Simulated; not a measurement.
# CoW3: energy against volume

Aim, for CoW3: follow the energy without spin against volume.

Program: an electronic-structure code. Level of theory: DFT PBE, scalar-relativistic, plane waves, PAW. These are calculated values, not measurements.

2 further runs of the same task are left out: 2 set aside as unsound or not needed. Runs told in other sessions of the task aren't counted.

## (1) The system as given

Symmetry: Fm-3m, No. 225, cubic system. Conventional cell: a = 6.213 Å, b = 6.213 Å, c = 6.213 Å, α = 90.00°, β = 90.00°, γ = 90.00°. W (site symmetry -43m) has 4 W at 2.69 Å and 4 Co at 2.69 Å in its first shell of neighbours. W (site symmetry m-3m) has 8 W at 2.69 Å in its first shell of neighbours. Around Co (site symmetry m-3m) lie 8 W at 2.69 Å.

Structure file:

```cif
data_structure
_symmetry_space_group_name_H-M 'P 1'
_symmetry_Int_Tables_number 1
_cell_length_a 4.3931
_cell_length_b 4.3931
_cell_length_c 4.3931
_cell_angle_alpha 60.000
_cell_angle_beta 60.000
_cell_angle_gamma 60.000
_cell_volume 59.95
loop_
_atom_site_label
_atom_site_type_symbol
_atom_site_fract_x
_atom_site_fract_y
_atom_site_fract_z
_atom_site_occupancy
W1 W 0.25000 0.25000 0.25000 1
W2 W 0.75000 0.75000 0.75000 1
W3 W 0.50000 0.50000 0.50000 1
Co1 Co 0.00000 0.00000 0.00000 1
```

This cell was relaxed beforehand with the same method: volume 14.99 Å³/atom, gap on the mesh none (metal), site moments up to 1.3 μB.

This is a hypothetical structure, made by putting the elements on a prototype's sites.

## (2) V/V0 = 0.8, start: no spin polarisation

The input, input.yaml:

```yaml
crystal:
  lattice:
    - [0.0, 2.8837198205, 2.8837198205]
    - [2.8837198205, 0.0, 2.8837198205]
    - [2.8837198205, 2.8837198205, 0.0]
  atoms:
    - { symbol: W, position: [0.25, 0.25, 0.25] }
    - { symbol: W, position: [0.75, 0.75, 0.75] }
    - { symbol: W, position: [0.5, 0.5, 0.5] }
    - { symbol: Co, position: [0.0, 0.0, 0.0] }
basis:
  ecutwfc: 420
kpoints:
  mp_grid: { grid: [12, 12, 12] }
hamiltonian:
  xc: pbe
scf:
  occupations: { method: gaussian, width: 0.1 }
  lower_state_search: "off"
output:
  forces: true
  stress: true
  eigenvalues: true
  write_density: true
  write_potential: true
  elf: true
  volumetric_format: npy
```

Command:

```bash
$ dft run input.yaml --threads 1 --pin off --max-ram 2560MiB --backend cpu --events-out ev --progress --plain --runs-dir out
```

Log, shortened:

```text
Warning: RAYON_NUM_THREADS=1 ignored (pool sized by the plan → 1); use --threads N
[...]
Pseudopotentials: kind: paw
Pseudopotential: W, paw, valence charge 14, recommended cutoff 420 eV (normal), W.paw
Pseudopotential: Co, paw, valence charge 17, recommended cutoff 420 eV (normal), Co.paw
Functional definition: PBE
[...]
Crystal: 4 atoms, lattice volume = 47.961 Å³
Basis set: ecut = 420 eV, 941 PW (Γ), exchange–correlation on 60×60×60 points (8 copies of the dense FFT grid, shifted against one another)
Bands: 36, of which v1, the nominal top of the filled ones, is band 30 counted from 1 (29 counted from 0)
Symmetry: 48 space group operations
Space group: Fm-3m (ITA 225), of the structure as read, at distance tolerance 3.6e-5 Å
k-points: 72 of 1728
[...]
SCF iter   1: F=—  HF=-36276.765821 eV  |F-HF|=—  |Δ(HF+E_count)|=         —  Δρ=1.32e-2  dr2=1.24e-1  ethr=1.77e-3  ⟨swp⟩=5.3  Hψ=9422  notcnv=0
[...]
SCF iter   7: F=-36276.736353 eV  HF=-36276.736353 eV  |F-HF|=1.36e-8  |Δ(HF+E_count)|=   3.84e-9  Δρ=7.23e-6  dr2=1.38e-8  ethr=1.10e-10  ⟨swp⟩=8.6  Hψ=15942  notcnv=0
[...]
SCF converged after 7 iterations
Free energy (F): -36276.736353 eV
[...]
E sigma→0 (E₀):  -36276.726830 eV
Entropy (-TS):   -0.019046 eV (-4.761 meV/atom)
Fermi energy:    27.289608 eV
[...]
--- Forces (eV/Å), atoms counted from 1 ---
  atom   1  W     -0.00000000    -0.00000000    -0.00000000
  atom   2  W      0.00000000    -0.00000000     0.00000000
  atom   3  W      0.00000000     0.00000000     0.00000000
  atom   4  Co    -0.00000000     0.00000000     0.00000000
[...]
--- Stress (GPa, compression-positive) ---
       93.860426      -0.000000       0.000000
       -0.000000      93.860426       0.000000
        0.000000      -0.000000      93.860426
  P = ⅓ Tr σ = 93.8604 GPa (938.604 kbar)
--- Band table (eV; the first three rows and the last of 72) ---
[...]
```

Wall time 15 s (1 thread of Intel Xeon at 2.50GHz (Skylake/Cascade Lake), shared host); peak memory 0.42 GiB.

The maps below are laid out on this run's own conventional cell (a, b, c = 5.767, 5.767, 5.767 Å).

Density in a lattice plane of the grid's cell (edges 5.77 and 5.77 Å, at 0.000 of the third edge), which holds W and Co.

Ten even steps from '0' (0.34 e/Å³) to '9' (57.00 e/Å³):
```
420000000000000000000002
000000000000000000000000
000000000000000000000000
000000000000000000000000
000000000000000000000000
000000000000000000000000
000000000000000000000000
000000000000000000000000
000000000002420000000000
000000000015951000000000
000000000002420000000000
000000000000000000000000
000000000000000000000000
000000000000000000000000
000000000000000000000000
000000000000000000000000
000000000000000000000000
000000000000000000000000
420000000000000000000002
951000000000000000000015
```
Columns run along the first of these edges and rows up along the second, over one cell in 24 and 20 even steps from the bottom left corner. Atoms in the plane (fractional): W at (0.00, 0.50), W at (0.50, 0.00), Co at (0.00, 0.00), Co at (0.50, 0.50).

ELF in the same plane.

Ten even steps from '0' (0.01) to '9' (0.98):
```
984213321465356412331248
432124432356665323442123
112234443322222334443221
223444444421112444444432
334444344443334444344443
112444444432223444444421
222334443221112234443322
665323442123432124432356
356412331248984213321465
025411321269996212311452
356412331248984213321465
665323442123432124432356
222334443221112234443322
112444444432223444444421
334444344443334444344443
223444444421112444444432
112234443322222334443221
432124432356665323442123
984213321465356412331248
996212311452025411321269
```
Columns run along the first of these edges and rows up along the second, over one cell in 24 and 20 even steps from the bottom left corner. Atoms in the plane (fractional): W at (0.00, 0.50), W at (0.50, 0.00), Co at (0.00, 0.00), Co at (0.50, 0.50).

Both are smooth fields of the valence electrons: close to the nuclei they are not physical.

Maxima of ELF outside the ion cores: 0.46 between the atoms, 1.5 Å from W.

Result: -9069.1817 eV/atom at zero smearing, pressure 93.86 GPa and no gap on the mesh.

## (3) V/V0 = 0.86, start: no spin polarisation

input.yaml: that of step 2 with these lines changed.

```diff
@@ -2,5 +2,5 @@
   lattice:
-    - [0.0, 2.8837198205, 2.8837198205]
-    - [2.8837198205, 0.0, 2.8837198205]
-    - [2.8837198205, 2.8837198205, 0.0]
+    - [0.0, 2.9540820283, 2.9540820283]
+    - [2.9540820283, 0.0, 2.9540820283]
+    - [2.9540820283, 2.9540820283, 0.0]
   atoms:
@@ -23,5 +23 @@
   eigenvalues: true
-  write_density: true
-  write_potential: true
-  elf: true
-  volumetric_format: npy
```

Command:

```bash
$ dft run input.yaml --threads 1 --pin off --max-ram 2560MiB --backend cpu --events-out ev --progress --plain --runs-dir out
```

Log, shortened:

```text
Warning: RAYON_NUM_THREADS=1 ignored (pool sized by the plan → 1); use --threads N
[...]
Pseudopotentials: kind: paw
Pseudopotential: W, paw, valence charge 14, recommended cutoff 420 eV (normal), W.paw
Pseudopotential: Co, paw, valence charge 17, recommended cutoff 420 eV (normal), Co.paw
Functional definition: PBE
[...]
Crystal: 4 atoms, lattice volume = 51.558 Å³
Basis set: ecut = 420 eV, 965 PW (Γ), exchange–correlation on 60×60×60 points (8 copies of the dense FFT grid, shifted against one another)
Bands: 36, of which v1, the nominal top of the filled ones, is band 30 counted from 1 (29 counted from 0)
Symmetry: 48 space group operations
Space group: Fm-3m (ITA 225), of the structure as read, at distance tolerance 3.7e-5 Å
k-points: 72 of 1728
[...]
SCF iter   1: F=—  HF=-36278.394539 eV  |F-HF|=—  |Δ(HF+E_count)|=         —  Δρ=1.23e-2  dr2=1.36e-1  ethr=1.77e-3  ⟨swp⟩=5.2  Hψ=9255  notcnv=0
[...]
SCF iter   7: F=-36278.368759 eV  HF=-36278.368759 eV  |F-HF|=3.60e-8  |Δ(HF+E_count)|=   3.70e-9  Δρ=9.91e-6  dr2=3.30e-8  ethr=3.83e-11  ⟨swp⟩=4.3  Hψ=8482  notcnv=0
[...]
SCF converged after 7 iterations
Free energy (F): -36278.368759 eV
[...]
E sigma→0 (E₀):  -36278.358852 eV
Entropy (-TS):   -0.019812 eV (-4.953 meV/atom)
Fermi energy:    25.177160 eV
[...]
--- Forces (eV/Å), atoms counted from 1 ---
  atom   1  W     -0.00000000    -0.00000000     0.00000000
  atom   2  W     -0.00000000    -0.00000000     0.00000000
  atom   3  W      0.00000000    -0.00000000    -0.00000000
  atom   4  Co    -0.00000000     0.00000000     0.00000000
[...]
--- Stress (GPa, compression-positive) ---
       53.751464       0.000000       0.000000
        0.000000      53.751464      -0.000000
        0.000000       0.000000      53.751464
  P = ⅓ Tr σ = 53.7515 GPa (537.515 kbar)
--- Band table (eV; the first three rows and the last of 72) ---
[...]
```

Wall time 10 s (1 thread of Intel Xeon at 2.50GHz (Skylake/Cascade Lake), shared host); peak memory 0.42 GiB.

Read-out: -9069.5897 eV/atom at zero smearing, pressure 53.75 GPa and no gap on the mesh.

## (4) V/V0 = 0.92, start: no spin polarisation

input.yaml: that of step 3 with these lines changed.

```diff
@@ -2,5 +2,5 @@
   lattice:
-    - [0.0, 2.9540820283, 2.9540820283]
-    - [2.9540820283, 0.0, 2.9540820283]
-    - [2.9540820283, 2.9540820283, 0.0]
+    - [0.0, 3.0212431302, 3.0212431302]
+    - [3.0212431302, 0.0, 3.0212431302]
+    - [3.0212431302, 3.0212431302, 0.0]
   atoms:
```

Command:

```bash
$ dft run input.yaml --threads 1 --pin off --max-ram 2560MiB --backend cpu --events-out ev --progress --plain --runs-dir out
```

Log, shortened:

```text
[...]
SCF converged after 7 iterations
Free energy (F): -36279.232853 eV
[...]
E sigma→0 (E₀):  -36279.221679 eV
Entropy (-TS):   -0.022348 eV (-5.587 meV/atom)
Fermi energy:    23.327931 eV
[...]
--- Forces (eV/Å), atoms counted from 1 ---
  atom   1  W      0.00000000    -0.00000000    -0.00000000
  atom   2  W      0.00000000    -0.00000000    -0.00000000
  atom   3  W      0.00000000    -0.00000000     0.00000000
  atom   4  Co    -0.00000000     0.00000000    -0.00000000
[...]
--- Stress (GPa, compression-positive) ---
       24.776686      -0.000000       0.000000
        0.000000      24.776686       0.000000
        0.000000       0.000000      24.776686
  P = ⅓ Tr σ = 24.7767 GPa (247.767 kbar)
--- Band table (eV; the first three rows and the last of 72) ---
[...]
```

It took 15 s on 1 thread of Intel Xeon at 2.50GHz (Skylake/Cascade Lake), shared host; peak memory 0.43 GiB.

Result: -9069.8054 eV/atom at zero smearing, pressure 24.78 GPa and no gap on the mesh.

## (5) V/V0 = 0.96, start: no spin polarisation

input.yaml: that of step 4 with these lines changed.

```diff
@@ -2,5 +2,5 @@
   lattice:
-    - [0.0, 3.0212431302, 3.0212431302]
-    - [3.0212431302, 0.0, 3.0212431302]
-    - [3.0212431302, 3.0212431302, 0.0]
+    - [0.0, 3.0644095784, 3.0644095784]
+    - [3.0644095784, 0.0, 3.0644095784]
+    - [3.0644095784, 3.0644095784, 0.0]
   atoms:
```

Command:

```bash
$ dft run input.yaml --threads 1 --pin off --max-ram 2560MiB --backend cpu --events-out ev --progress --plain --runs-dir out
```

Log, shortened:

```text
[...]
SCF converged after 7 iterations
Free energy (F): -36279.489358 eV
[...]
E sigma→0 (E₀):  -36279.477092 eV
Entropy (-TS):   -0.024532 eV (-6.133 meV/atom)
Fermi energy:    22.216711 eV
[...]
--- Forces (eV/Å), atoms counted from 1 ---
  atom   1  W      0.00000000     0.00000000     0.00000000
  atom   2  W      0.00000000    -0.00000000     0.00000000
  atom   3  W      0.00000000    -0.00000000     0.00000000
  atom   4  Co    -0.00000000     0.00000000    -0.00000000
[...]
--- Stress (GPa, compression-positive) ---
       10.022538       0.000000      -0.000000
       -0.000000      10.022538      -0.000000
       -0.000000      -0.000000      10.022538
  P = ⅓ Tr σ = 10.0225 GPa (100.225 kbar)
--- Band table (eV; the first three rows and the last of 72) ---
[...]
```

Wall time 14 s (1 thread of Intel Xeon at 2.50GHz (Skylake/Cascade Lake), shared host); peak memory 0.43 GiB.

Result: -9069.8693 eV/atom at zero smearing, pressure 10.02 GPa and no gap on the mesh.

## (6) V/V0 = 1.04, start: no spin polarisation

input.yaml: that of step 5 with these lines changed.

```diff
@@ -2,5 +2,5 @@
   lattice:
-    - [0.0, 3.0644095784, 3.0644095784]
-    - [3.0644095784, 0.0, 3.0644095784]
-    - [3.0644095784, 3.0644095784, 0.0]
+    - [0.0, 3.1472712889, 3.1472712889]
+    - [3.1472712889, 0.0, 3.1472712889]
+    - [3.1472712889, 3.1472712889, 0.0]
   atoms:
```

Command:

```bash
$ dft run input.yaml --threads 1 --pin off --max-ram 2560MiB --backend cpu --events-out ev --progress --plain --runs-dir out
```

Log, shortened:

```text
Warning: RAYON_NUM_THREADS=1 ignored (pool sized by the plan → 1); use --threads N
[...]
Pseudopotentials: kind: paw
Pseudopotential: W, paw, valence charge 14, recommended cutoff 420 eV (normal), W.paw
Pseudopotential: Co, paw, valence charge 17, recommended cutoff 420 eV (normal), Co.paw
Functional definition: PBE
[...]
Crystal: 4 atoms, lattice volume = 62.349 Å³
Basis set: ecut = 420 eV, 1243 PW (Γ), exchange–correlation on 60×60×60 points (8 copies of the dense FFT grid, shifted against one another)
Bands: 36, of which v1, the nominal top of the filled ones, is band 30 counted from 1 (29 counted from 0)
Symmetry: 48 space group operations
Space group: Fm-3m (ITA 225), of the structure as read, at distance tolerance 4.0e-5 Å
k-points: 72 of 1728
[...]
SCF iter   1: F=—  HF=-36279.472853 eV  |F-HF|=—  |Δ(HF+E_count)|=         —  Δρ=1.83e-2  dr2=3.03e-1  ethr=1.77e-3  ⟨swp⟩=5.2  Hψ=8632  notcnv=0
[...]
SCF iter   7: F=-36279.443309 eV  HF=-36279.443309 eV  |F-HF|=8.64e-9  |Δ(HF+E_count)|=   2.31e-8  Δρ=5.10e-6  dr2=1.40e-8  ethr=1.69e-10  ⟨swp⟩=8.3  Hψ=9899  notcnv=0
[...]
SCF converged after 7 iterations
Free energy (F): -36279.443309 eV
[...]
E sigma→0 (E₀):  -36279.428796 eV
Entropy (-TS):   -0.029026 eV (-7.256 meV/atom)
Fermi energy:    20.237168 eV
[...]
--- Forces (eV/Å), atoms counted from 1 ---
  atom   1  W      0.00000000     0.00000000    -0.00000000
  atom   2  W      0.00000000     0.00000000     0.00000000
  atom   3  W      0.00000000     0.00000000     0.00000000
  atom   4  Co    -0.00000000     0.00000000    -0.00000000
[...]
--- Stress (GPa, compression-positive) ---
      -11.580001       0.000000      -0.000000
        0.000000     -11.580001      -0.000000
        0.000000       0.000000     -11.580001
  P = ⅓ Tr σ = -11.5800 GPa (-115.800 kbar)
--- Band table (eV; the first three rows and the last of 72) ---
[...]
```

Wall time 15 s (1 thread of Intel Xeon at 2.50GHz (Skylake/Cascade Lake), shared host); peak memory 0.44 GiB.

Result: -9069.8572 eV/atom at zero smearing, pressure -11.58 GPa and no gap on the mesh.

## (7) V/V0 = 1.1, start: no spin polarisation

input.yaml: that of step 6 with these lines changed.

```diff
@@ -2,5 +2,5 @@
   lattice:
-    - [0.0, 3.1472712889, 3.1472712889]
-    - [3.1472712889, 0.0, 3.1472712889]
-    - [3.1472712889, 3.1472712889, 0.0]
+    - [0.0, 3.2066677338, 3.2066677338]
+    - [3.2066677338, 0.0, 3.2066677338]
+    - [3.2066677338, 3.2066677338, 0.0]
   atoms:
@@ -23 +23,5 @@
   eigenvalues: true
+  write_density: true
+  write_potential: true
+  elf: true
+  volumetric_format: npy
```

Command:

```bash
$ dft run input.yaml --threads 1 --pin off --max-ram 2560MiB --backend cpu --events-out ev --progress --plain --runs-dir out
```

Log, shortened:

```text
Warning: RAYON_NUM_THREADS=1 ignored (pool sized by the plan → 1); use --threads N
[...]
Pseudopotentials: kind: paw
Pseudopotential: W, paw, valence charge 14, recommended cutoff 420 eV (normal), W.paw
Pseudopotential: Co, paw, valence charge 17, recommended cutoff 420 eV (normal), Co.paw
Functional definition: PBE
[...]
Crystal: 4 atoms, lattice volume = 65.947 Å³
Basis set: ecut = 420 eV, 1243 PW (Γ), exchange–correlation on 64×64×64 points (8 copies of the dense FFT grid, shifted against one another)
Bands: 36, of which v1, the nominal top of the filled ones, is band 30 counted from 1 (29 counted from 0)
Symmetry: 48 space group operations
Space group: Fm-3m (ITA 225), of the structure as read, at distance tolerance 4.0e-5 Å
k-points: 72 of 1728
[...]
SCF iter   1: F=—  HF=-36279.079499 eV  |F-HF|=—  |Δ(HF+E_count)|=         —  Δρ=1.81e-2  dr2=3.14e-1  ethr=1.77e-3  ⟨swp⟩=5.0  Hψ=8500  notcnv=0
[...]
SCF iter   7: F=-36279.051684 eV  HF=-36279.051684 eV  |F-HF|=1.11e-8  |Δ(HF+E_count)|=   2.94e-8  Δρ=5.14e-6  dr2=1.69e-8  ethr=1.69e-10  ⟨swp⟩=11.9  Hψ=16746  notcnv=0
[...]
SCF converged after 7 iterations
Free energy (F): -36279.051684 eV
[...]
E sigma→0 (E₀):  -36279.035462 eV
Entropy (-TS):   -0.032445 eV (-8.111 meV/atom)
Fermi energy:    18.931440 eV
[...]
--- Forces (eV/Å), atoms counted from 1 ---
  atom   1  W     -0.00000000     0.00000000     0.00000000
  atom   2  W     -0.00000000    -0.00000000    -0.00000000
  atom   3  W      0.00000000    -0.00000000    -0.00000000
  atom   4  Co    -0.00000000    -0.00000000    -0.00000000
[...]
--- Stress (GPa, compression-positive) ---
      -22.709203       0.000000       0.000000
       -0.000000     -22.709203       0.000000
        0.000000      -0.000000     -22.709203
  P = ⅓ Tr σ = -22.7092 GPa (-227.092 kbar)
--- Band table (eV; the first three rows and the last of 72) ---
[...]
```

It took 24 s on 1 thread of Intel Xeon at 2.50GHz (Skylake/Cascade Lake), shared host; peak memory 0.45 GiB.

The maps below are laid out on this run's own conventional cell (a, b, c = 6.413, 6.413, 6.413 Å).

Density in a lattice plane of the grid's cell (edges 6.41 and 6.41 Å, at 0.000 of the third edge), which holds W and Co.

Ten even steps from '0' (0.20 e/Å³) to '9' (56.88 e/Å³):
```
420000000000000000000002
000000000000000000000000
000000000000000000000000
000000000000000000000000
000000000000000000000000
000000000000000000000000
000000000000000000000000
000000000000000000000000
000000000002420000000000
000000000015951000000000
000000000002420000000000
000000000000000000000000
000000000000000000000000
000000000000000000000000
000000000000000000000000
000000000000000000000000
000000000000000000000000
000000000000000000000000
420000000000000000000002
951000000000000000000015
```
Columns run along the first of these edges and rows up along the second, over one cell in 24 and 20 even steps from the bottom left corner. Atoms in the plane (fractional): W at (0.00, 0.50), W at (0.50, 0.00), Co at (0.00, 0.00), Co at (0.50, 0.50).

ELF in the same plane.

Ten even steps from '0' (0.01) to '9' (0.98):
```
873113321365356312331137
321123432246664223432112
111234444321112344443211
223344444431113444444332
334444444443334444444443
113444444332223344444431
112344443211111234444321
664223432112321123432246
356312331137873113321365
026411321159995112311462
356312331137873113321365
664223432112321123432246
112344443211111234444321
113444444332223344444431
334444444443334444444443
223344444431113444444332
111234444321112344443211
321123432246664223432112
873113321365356312331137
995112311462026411321159
```
Columns run along the first of these edges and rows up along the second, over one cell in 24 and 20 even steps from the bottom left corner. Atoms in the plane (fractional): W at (0.00, 0.50), W at (0.50, 0.00), Co at (0.00, 0.00), Co at (0.50, 0.50).

Both are smooth fields of the valence electrons: close to the nuclei they are not physical.

Outside the cores ELF peaks at 0.50 between the atoms, 1.7 Å from W.

Result: -9069.7589 eV/atom at zero smearing, pressure -22.71 GPa and no gap on the mesh.

## (8) V/V0 = 1.18, start: no spin polarisation

input.yaml: that of step 7 with these lines changed.

```diff
@@ -2,5 +2,5 @@
   lattice:
-    - [0.0, 3.2066677338, 3.2066677338]
-    - [3.2066677338, 0.0, 3.2066677338]
-    - [3.2066677338, 3.2066677338, 0.0]
+    - [0.0, 3.2825932281, 3.2825932281]
+    - [3.2825932281, 0.0, 3.2825932281]
+    - [3.2825932281, 3.2825932281, 0.0]
   atoms:
@@ -23,5 +23 @@
   eigenvalues: true
-  write_density: true
-  write_potential: true
-  elf: true
-  volumetric_format: npy
```

Command:

```bash
$ dft run input.yaml --threads 1 --pin off --max-ram 2560MiB --backend cpu --events-out ev --progress --plain --runs-dir out
```

Log, shortened:

```text
[...]
SCF converged after 7 iterations
Free energy (F): -36278.208598 eV
[...]
E sigma→0 (E₀):  -36278.190098 eV
Entropy (-TS):   -0.037000 eV (-9.250 meV/atom)
Fermi energy:    17.387350 eV
[...]
--- Forces (eV/Å), atoms counted from 1 ---
  atom   1  W     -0.00000000     0.00000000    -0.00000000
  atom   2  W     -0.00000000     0.00000000    -0.00000000
  atom   3  W      0.00000000     0.00000000    -0.00000000
  atom   4  Co    -0.00000000     0.00000000     0.00000000
[...]
--- Stress (GPa, compression-positive) ---
      -32.863430       0.000000      -0.000000
        0.000000     -32.863430       0.000000
       -0.000000      -0.000000     -32.863430
  P = ⅓ Tr σ = -32.8634 GPa (-328.634 kbar)
--- Band table (eV; the first three rows and the last of 72) ---
[...]
```

Wall time 17 s (1 thread of Intel Xeon at 2.50GHz (Skylake/Cascade Lake), shared host); peak memory 0.45 GiB.

Result: -9069.5475 eV/atom at zero smearing, pressure -32.86 GPa and no gap on the mesh.

## (9) The sweep of the volume side by side

The cell is scaled evenly at fixed fractional positions; V0 is the volume of the base cell. Start: no spin polarisation.

| V/V0 | energy above the lowest (meV/atom) | pressure (GPa) |
| --- | --- | --- |
| 0.80 | 702 | 93.9 |
| 0.86 | 294 | 53.8 |
| 0.92 | 77.9 | 24.8 |
| 0.96 | 14.1 | 10.0 |
| 1.00 | 0.00 | -1.9 |
| 1.04 | 26.2 | -11.6 |
| 1.10 | 125 | -22.7 |
| 1.18 | 336 | -32.9 |

## (10) Results

```
                                  quantity        value
lowest point, start “no spin polarisation”  V/V0 = 1.00
```

In words: For the start “no spin polarisation” the lowest point lies at V/V0 = 1.00. The pressure passes through zero near V/V0 = 0.994, about 14.89 Å³/atom. The base cell is magnetic, so this curve without spin is not the ground state's. The runs treat W without spin-orbit coupling. The final runs have no spin polarisation, so a magnetic state may lie lower.
